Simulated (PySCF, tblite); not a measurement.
# C₄H₁₀AlBrO: geometry, infrared bands and NMR shifts

What infrared bands and NMR shifts should C₄H₁₀AlBrO (`C/C=C\[O+](C)[AlH2-][Br]`) show?

Computed with tblite 0.8.0 and PySCF 2.14.0, with density-fitted response routines of our own, on a single molecule in the gas phase. Atoms are numbered from 0 throughout.

### 1 The starting structure

17 atoms, charge 0, multiplicity 1; geometry from: force field or distance geometry start.

Bonds of the start (Å): C0–C1 1.48, C1–C2 1.29, C2–O3 1.40, O3–C4 1.40, O3–Al5 1.87, Al5–Br6 2.37, C0–H7 1.09, C0–H8 1.12, C0–H9 1.10, C1–H10 1.09, C2–H11 1.09, C4–H12 1.12, C4–H13 1.10, C4–H14 1.12, Al5–H15 1.59, Al5–H16 1.59.

### 2 Geometry optimisation with GFN2-xTB

Job settings and geometry (Å):

```
{"job": {"kind": "relax", "xc": "GFN2-xTB", "basis": "xTB"}, "charge": 0, "multiplicity": 1}
C      1.942600    -0.785800    -0.419300
C      1.329500    -0.623400     0.921500
C      0.189600    -0.072800     1.180400
O     -0.668100     0.474100     0.216900
C     -0.584000     1.833800    -0.105300
Al    -1.962500    -0.551800    -0.667600
Br    -1.777000    -2.721300     0.273900
H      1.616700    -0.013000    -1.122500
H      1.701300    -1.810400    -0.800400
H      3.025500    -0.714600    -0.270500
H      1.910500    -1.015800     1.761000
H     -0.156400    -0.017600     2.211500
H     -1.335400     2.120300    -0.884100
H     -0.785200     2.415800     0.804800
H      0.459600     2.023500    -0.460800
H     -3.417800     0.065500    -0.459300
H     -1.496000    -0.594500    -2.190000
```

The run is started by

```
$ OMP_NUM_THREADS=1 python probes_run.py task.json out
```

The driver reads the jobs from task.json and runs them one after another.

**Question.** This job is followed by: GFN2-xTB harmonic vibrations, gas phase; GIAO PBE0/pcSseg-1 NMR shielding, non-relativistic, gas phase. Predict these results of the whole session: strongest single infrared mode (GFN2-xTB); zero-point energy (GFN2-xTB); 13C shifts against TMS (PBE0/pcSseg-1); 1H shifts against TMS (PBE0/pcSseg-1, means over atoms taken as alike); 17O shifts against H2O (PBE0/pcSseg-1); 27Al shifts against AlH4- (PBE0/pcSseg-1); 79Br shifts against HBr (PBE0/pcSseg-1); surface potential, least and greatest.

**Answer**, as computed:

| quantity | value |
| --- | --- |
| strongest single infrared mode (GFN2-xTB) | 708 cm⁻¹, 584 km/mol |
| zero-point energy (GFN2-xTB) | 79.1 kcal/mol |
| 13C shifts against TMS (PBE0/pcSseg-1) | 146.8, 131.8, 60.7, 18.5 ppm |
| 1H shifts against TMS (PBE0/pcSseg-1, means over atoms taken as alike) | 6.07, 5.89, 4.44, 3.95, 2.24 ppm |
| 17O shifts against H2O (PBE0/pcSseg-1) | 52.7 ppm |
| 27Al shifts against AlH4- (PBE0/pcSseg-1) | 76.2 ppm |
| 79Br shifts against HBr (PBE0/pcSseg-1) | -151 ppm |
| surface potential, least and greatest | -1.15 V and 1.58 V |

In words: The optimisation took 102 steps and gained 0.522 eV; among the close pairs (by a distance rule), Al5–Br6 changed most, from 2.372 to 2.264 Å. No mode is imaginary among the 45: a minimum at this level. The strongest single mode, at 708 cm⁻¹, moves mainly H15 and H16. Unscaled tight-binding wavenumbers are off by several per cent, some by more. Its intensities can rank the bands wrongly. At PBE0/pcSseg-1: The widest tensor belongs to Br6: span 408 ppm, with a paramagnetic part of -353 ppm. Spin-orbit coupling is left out, which matters for shieldings and couplings at and beside the heavy atoms.

Wall time with 17 atoms in the input: PBE0/pcSseg-1 NMR shielding in PySCF, 85 s, on one thread of Arm Neoverse N1. Time covers all that its run computed. The hosts were shared with other jobs, which can slow a run.
